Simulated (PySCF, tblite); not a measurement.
# C₂H₈BrGeP+ (doublet): geometry, infrared bands and EPR parameters

Aim: predict the infrared bands and EPR parameters of C₂H₈BrGeP+ (doublet) (`C[C@H](Br)[GeH2][PH2+]`).

The runs use tblite 0.8.0 and PySCF 2.14.0, with density-fitted response routines of our own; the level of theory stands in each step. All values are computed, except where a source is named. Atoms count from 0, in the outputs and in this text.

**1. Starting geometry**

13 atoms, charge 1, multiplicity 2; geometry from: force field or distance geometry start.

Bonds of the start (Å): C0–C1 1.49, C1–Br2 1.95, C1–Ge3 1.93, Ge3–P4 2.31, C0–H5 1.12, C0–H6 1.12, C0–H7 1.09, C1–H8 1.13, Ge3–H9 1.52, Ge3–H10 1.56, P4–H11 1.46, P4–H12 1.46.

**2. Relaxing the molecule with GFN2-xTB**

Job settings and geometry (Å):

```
{"job": {"kind": "relax", "xc": "GFN2-xTB", "basis": "xTB"}, "charge": 1, "multiplicity": 2}
C     -1.841400    -0.261900    -0.426500
C     -0.605300    -0.258200     0.396800
Br    -1.005900    -0.059400     2.295900
Ge     0.732900     1.014600    -0.178400
P      2.745200    -0.104500    -0.019300
H     -2.215700     0.769500    -0.668800
H     -2.646300    -0.726300     0.199600
H     -1.728700    -0.884800    -1.316800
H     -0.160800    -1.292700     0.308200
H      0.514600     1.536700    -1.593000
H      0.840200     2.204200     0.821300
H      2.666900    -0.830400     1.245400
H      2.700000    -1.106500    -1.082300
```

On the command line:

```bash
OMP_NUM_THREADS=1 python probes_run.py task.json out
```

The driver reads the jobs from task.json and runs them one after another.

The log of the run:

```text
step      E/eV     max force
  0    -445.77218    2.697
  1    -445.98184    1.131
  2    -446.06171    0.651
  3    -446.09863    0.522
  4    -446.13712    0.698
  5    -446.17733    0.632
  6    -446.20047    0.421
  7    -446.21247    0.293
  8    -446.22169    0.244
  9    -446.22749    0.203
 10    -446.23247    0.175
 11    -446.23677    0.231
 12    -446.24166    0.239
 13    -446.24769    0.216
 14    -446.25268    0.189
 15    -446.25585    0.186
 16    -446.25861    0.162
 17    -446.26140    0.153
 18    -446.26416    0.132
 19    -446.26638    0.123
 20    -446.26814    0.124
 21    -446.27010    0.175
 22    -446.27286    0.203
 23    -446.27578    0.147
 24    -446.27786    0.113
 25    -446.27922    0.098
 26    -446.28056    0.121
 27    -446.28216    0.139
 28    -446.28379    0.104
 29    -446.28521    0.099
 30    -446.28661    0.100
 31    -446.28819    0.099
 32    -446.28951    0.075
 33    -446.29026    0.068
 34    -446.29068    0.057
 35    -446.29107    0.059
 36    -446.29159    0.070
 37    -446.29217    0.073
 38    -446.29268    0.074
 39    -446.29305    0.051
 40    -446.29337    0.058
 41    -446.29377    0.058
 42    -446.29425    0.086
 43    -446.29476    0.094
 44    -446.29519    0.073
 45    -446.29553    0.039
 46    -446.29581    0.061
 47    -446.29614    0.079
 48    -446.29657    0.075
 49    -446.29692    0.052
 50    -446.29713    0.037
 51    -446.29726    0.029
 52    -446.29737    0.026
 53    -446.29747    0.028
 54    -446.29756    0.025
 55    -446.29766    0.025
 56    -446.29777    0.026
 57    -446.29790    0.028
 58    -446.29802    0.028
 59    -446.29813    0.022
 60    -446.29822    0.025
 61    -446.29833    0.032
 62    -446.29847    0.033
 63    -446.29863    0.033
 64    -446.29878    0.032
 65    -446.29892    0.031
 66    -446.29906    0.032
 67    -446.29922    0.037
 68    -446.29941    0.044
 69    -446.29957    0.032
 70    -446.29967    0.026
 71    -446.29975    0.028
 72    -446.29982    0.028
 73    -446.29990    0.029
 74    -446.29996    0.023
 75    -446.30001    0.024
 76    -446.30007    0.020
 77    -446.30013    0.026
 78    -446.30019    0.027
 79    -446.30025    0.023
 80    -446.30030    0.020
 81    -446.30035    0.015
 82    -446.30038    0.012
 83    -446.30040    0.012
 84    -446.30042    0.015
 85    -446.30046    0.021
 86    -446.30050    0.019
 87    -446.30056    0.018
 88    -446.30060    0.015
 89    -446.30063    0.013
 90    -446.30067    0.016
 91    -446.30070    0.018
 92    -446.30074    0.015
 93    -446.30076    0.009
```

Along the way: (not every step is listed)

```
step  energy from step 0 (eV)  largest force (eV/Å)
   0                   0.0000                2.6970
   1                  -0.2097                1.1306
   2                  -0.2895                0.6514
   3                  -0.3265                0.5217
   4                  -0.3649                0.6977
   5                  -0.4051                0.6321
   6                  -0.4283                0.4208
   7                  -0.4403                0.2931
   8                  -0.4495                0.2442
  16                  -0.4864                0.1621
  24                  -0.5057                0.1131
  32                  -0.5173                0.0747
  40                  -0.5212                0.0583
  48                  -0.5244                0.0751
  56                  -0.5256                0.0261
  64                  -0.5266                0.0322
  72                  -0.5276                0.0284
  80                  -0.5281                0.0197
  88                  -0.5284                0.0154
  89                  -0.5285                0.0131
  90                  -0.5285                0.0160
  91                  -0.5285                0.0177
  92                  -0.5286                0.0149
  93                  -0.5286                0.0093
```

Distances of close pairs at the start and the end, largest changes first:

```
   bond  before (Å)  after (Å)  change (Å)
 C1–Ge3       1.934      2.122      +0.187
 P4–H12       1.462      1.398      -0.064
 P4–H11       1.460      1.398      -0.062
Ge3–H10       1.558      1.507      -0.051
  C1–H8       1.129      1.087      -0.042
  C0–H5       1.124      1.091      -0.032
  C0–H6       1.121      1.093      -0.027
 C1–Br2       1.951      1.936      -0.015
```

The final coordinates are the input of the step that follows.

**3. Infrared spectrum with GFN2-xTB**

Job settings and geometry (Å):

```
{"job": {"kind": "ir", "xc": "GFN2-xTB", "basis": "xTB"}, "charge": 1, "multiplicity": 2}
C     -1.850859    -0.227845    -0.436251
C     -0.650784    -0.427214     0.437955
Br    -0.932726     0.042084     2.295214
Ge     0.811686     0.979163    -0.182865
P      2.862486    -0.096682    -0.183440
H     -2.225557     0.795797    -0.386488
H     -2.660973    -0.888778    -0.117007
H     -1.605092    -0.472951    -1.470599
H     -0.256184    -1.439868     0.406720
H      0.329156     1.450053    -1.535873
H      0.799637     2.148293     0.767573
H      2.886297    -0.544662     1.140549
H      2.488525    -1.316903    -0.753217
```

The log of the run:

```text
mode    cm-1     km/mol
  1     -19.4      1.68
  2      76.6      2.40
  3     110.5      9.77
  4     119.4     10.30
  5     199.4      0.40
  6     237.0      0.95
  7     294.8      4.28
  8     308.1     19.87
  9     325.3     10.65
 10     373.8     86.99
 11     492.5     71.38
 12     527.1     29.46
 13     559.2     25.96
 14     592.5      4.89
 15     662.4    235.15
 16     806.0    133.49
 17     940.3      9.38
 18    1010.7      4.49
 19    1024.7     71.06
 20    1041.6    105.92
 21    1077.1      4.70
 22    1213.2     27.22
 23    1385.6     93.74
 24    1420.6     22.51
 25    1429.9     14.47
 26    1912.9     87.74
 27    1991.8    261.24
 28    2227.5     55.37
 29    2279.2     45.42
 30    2967.7     18.86
 31    2973.1     11.43
 32    2995.7     27.42
 33    2999.5      2.22
```

Which atoms move in the most intense modes:

| cm⁻¹ | km/mol | atoms |
| --- | --- | --- |
| 374 | 87.0 | C1 44 % |
| 492 | 71.4 | H9 34 %, C1 27 %, H11 11 %, H10 10 % |
| 662 | 235.2 | H9 32 %, H10 24 %, H12 19 %, H11 18 % |
| 806 | 133.5 | H9 47 %, H10 46 % |
| 1042 | 105.9 | H8 37 %, C1 21 %, H6 15 %, C0 15 % |
| 1386 | 93.7 | H6 35 %, H5 25 %, H7 24 %, C0 16 % |
| 1913 | 87.7 | H9 69 %, H10 30 % |
| 1992 | 261.2 | H10 69 %, H9 29 % |

**4. g tensor and hyperfine couplings: B3LYP/def2-TZVP-core+pcH-1**

Same as in step 3 but for these lines:

```diff
@@ -1,2 +1,2 @@
-{"job": {"kind": "ir", "xc": "GFN2-xTB", "basis": "xTB"}, "charge": 1, "multiplicity": 2}
+{"job": {"kind": "epr", "basis": "pcH-1"}, "charge": 1, "multiplicity": 2}
 C     -1.850859    -0.227845    -0.436251
```

Method: UKS B3LYP, def2-TZVP-core on Br Ge, pcH-1 on C H P, non-relativistic, mean-field spin-orbit, GIAO.

The log of the run:

```text
UKS, coarse grid
  cycle   1  E = -5073.22564384  |g| = 2.06e+00
  cycle   2  E = -5073.18312457  |g| = 1.07e+00
  cycle   3  E = -5073.27381786  |g| = 5.92e-01
  cycle   4  E = -5073.33287520  |g| = 1.59e-01
  cycle   5  E = -5073.34600861  |g| = 6.37e-02
  cycle   6  E = -5073.34864382  |g| = 1.33e-02
  cycle   7  E = -5073.34868619  |g| = 7.26e-03
  cycle   8  E = -5073.34872256  |g| = 1.49e-03
  cycle   9  E = -5073.34872324  |g| = 8.07e-04
UKS, final grid
  cycle   1  E = -5073.34872487  |g| = 7.70e-04
  cycle   2  E = -5073.34872406  |g| = 1.42e-03
  cycle   3  E = -5073.34872516  |g| = 2.66e-04
  cycle   4  E = -5073.34872521  |g| = 9.12e-05
  cycle   5  E = -5073.34872521  |g| = 3.78e-05
  cycle   6  E = -5073.34872521  |g| = 2.04e-05
E = -5073.34872521 Eh   <S^2> = 0.7583 (exact 0.7500)
g shifts (ppm)      1          2          3
  rmc          -226       -226       -226
  gc             -8         59         80
  oz_so         925      60191     181252
  total         700      60048     181126
hyperfine (MHz)  atom isotope    a_iso     a_fc   dipolar eigenvalues
    0   13C       3.89       3.22     -3.75     -3.58      7.33
    1   13C      51.75      47.45    -24.39    -23.96     48.36
    2  79Br      66.29      -8.19   -227.44   -206.87    434.31
    3  73Ge      32.66      32.63    -17.92      6.69     11.23
    4   31P     440.37     439.29   -152.24   -141.07    293.32
    5    1H       9.69       9.52     -2.78     -2.31      5.09
    6    1H      76.96      76.94     -3.26     -0.29      3.55
    7    1H       1.52       1.38     -3.22     -1.42      4.63
    8    1H       2.20       1.62     -9.68     -2.26     11.94
    9    1H      13.64      13.63     -3.26      0.28      2.98
   10    1H      -9.36      -9.34     -2.89     -0.93      3.82
   11    1H      11.38      11.33     -7.30      1.18      6.12
   12    1H       9.93       9.80     -7.17      0.90      6.27
```

Wall time 10 min (1 thread of Arm Neoverse N1, shared host); peak memory 1.4 GiB.

Principal g values 2.00302, 2.06237, 2.18345; g(iso) = 2.08294, against 2.00232 for a free electron.

Mean a(iso) over the nuclei that a row names, and the largest dipolar term of the row (other rows stand at the frozen geometry):

```
    nuclei  isotope  a(iso) (MHz)  a(iso) (G, at g = 2.0023)  largest dipolar term (MHz)
        P4      31P         440.4                      157.1                       293.3
       Br2     79Br          66.3                       23.7                       434.3
        C1      13C          51.8                       18.5                        48.4
       Ge3     73Ge          32.7                       11.7                       -17.9
H5, H6, H7       1H          29.4                       10.5                         5.1
        H9       1H          13.6                        4.9                        -3.3
  H11, H12       1H          10.7                        3.8                        -7.3
       H10       1H          -9.4                       -3.3                         3.8
        C0      13C           3.9                        1.4                         7.3
        H8       1H           2.2                        0.8                        11.9
```

Mulliken spin populations:

C0 0.01; C1 0.21; Br2 0.26; Ge3 0.06; P4 0.42; H5 0.00; H6 0.03; H7 0.00; H8 0.00; H9 0.01; H10 0.00; H11 0.00; H12 0.00

In first order the couplings over 0.8 MHz of 31P, 79Br, 1H give 768 distinct lines over 276.1 G, if the averaged nuclei exchange fast; the same motion can average rows kept apart here too.

Orbitals, density, ELF and potential are computed afterwards from the orbital file.

ELF in a plane through or near 4 of the atoms.

Ten even steps from ' ' (0.00) to '@' (1.00):
```
                                                        
                                                        
                                                        
                                                        
                          ++**==                        
                        ++@@@@@@--      ::::            
          ........      ##@@@@@@**  ..**@@@@%%..        
        ..--++==--::    ==@@@@@@++::++@@@@@@@@==        
    ..::==++++====--....::**##******##@@@@@@@@==        
    --++##==::--::++==----++**++%%==----%%%%**..        
  ::**%%@@++++**==%%**::::==++--====--++**::            
  ..**%%@@@@++++%%%%::::--..--....++%%@@%%++            
    ++##@@@@@@%%##**..--::::==..  ==%%@@@@##..          
    ::++##%%%%**--::::::--%%@@**    **%%%%++            
        ::--::..    ::**@@@@@@%%..      ..              
                    ..++%%@@@@%%..                      
                      ::++****--                        
                          ....                          
                                                        
                                                        
```
The map spans 11.1 Å across and 9.1 Å up, centred on the molecule. Atoms in the plane (x, y in Å): C0 (1.9, 0.1), P4 (-2.8, -0.1), H6 (2.7, 0.8), H8 (0.2, 1.5).

On the surface of density 0.002 e/bohr³ the electrostatic potential runs from 3.56 V near Br2 to 5.78 V near H12.

The spin density lies nearest to P4 32 %; Br2 24 %; C1 19 %; Ge3 8 %.

**5. Summary of results**

```
                                 quantity                  value
strongest single infrared mode (GFN2-xTB)  1992 cm⁻¹, 261 km/mol
             zero-point energy (GFN2-xTB)          52.3 kcal/mol
                           g(iso) (B3LYP)                2.08294
                                     ⟨S²⟩     0.758 (exact 0.75)
       largest a(iso) (averaged by class)   31P on P4, 440.4 MHz
```

**Reading.** Relaxing lowered the energy by 0.529 eV in 93 steps; the close pair that moved most is C1–Ge3, from 1.934 to 2.122 Å. The lowest mode is slightly imaginary (19i cm⁻¹), a soft motion within the noise of the Hessian, so the minimum is not strictly shown. The strongest single mode, at 1992 cm⁻¹, moves mainly H10. GFN2-xTB is a fitted tight-binding method: band positions and strengths are rough. Its intensities can rank the bands wrongly. P4 carries the largest spin population, 0.42 e. The isotropic g lies 80.6 ppt above the free-electron value. The hyperfine terms hold no scalar relativity, which the heavier nuclei need. These values are for one conformer; the search (at its own cheap level) found 2 more, at 0.61, 1.28 kcal/mol, and measured spectra average over such forms.
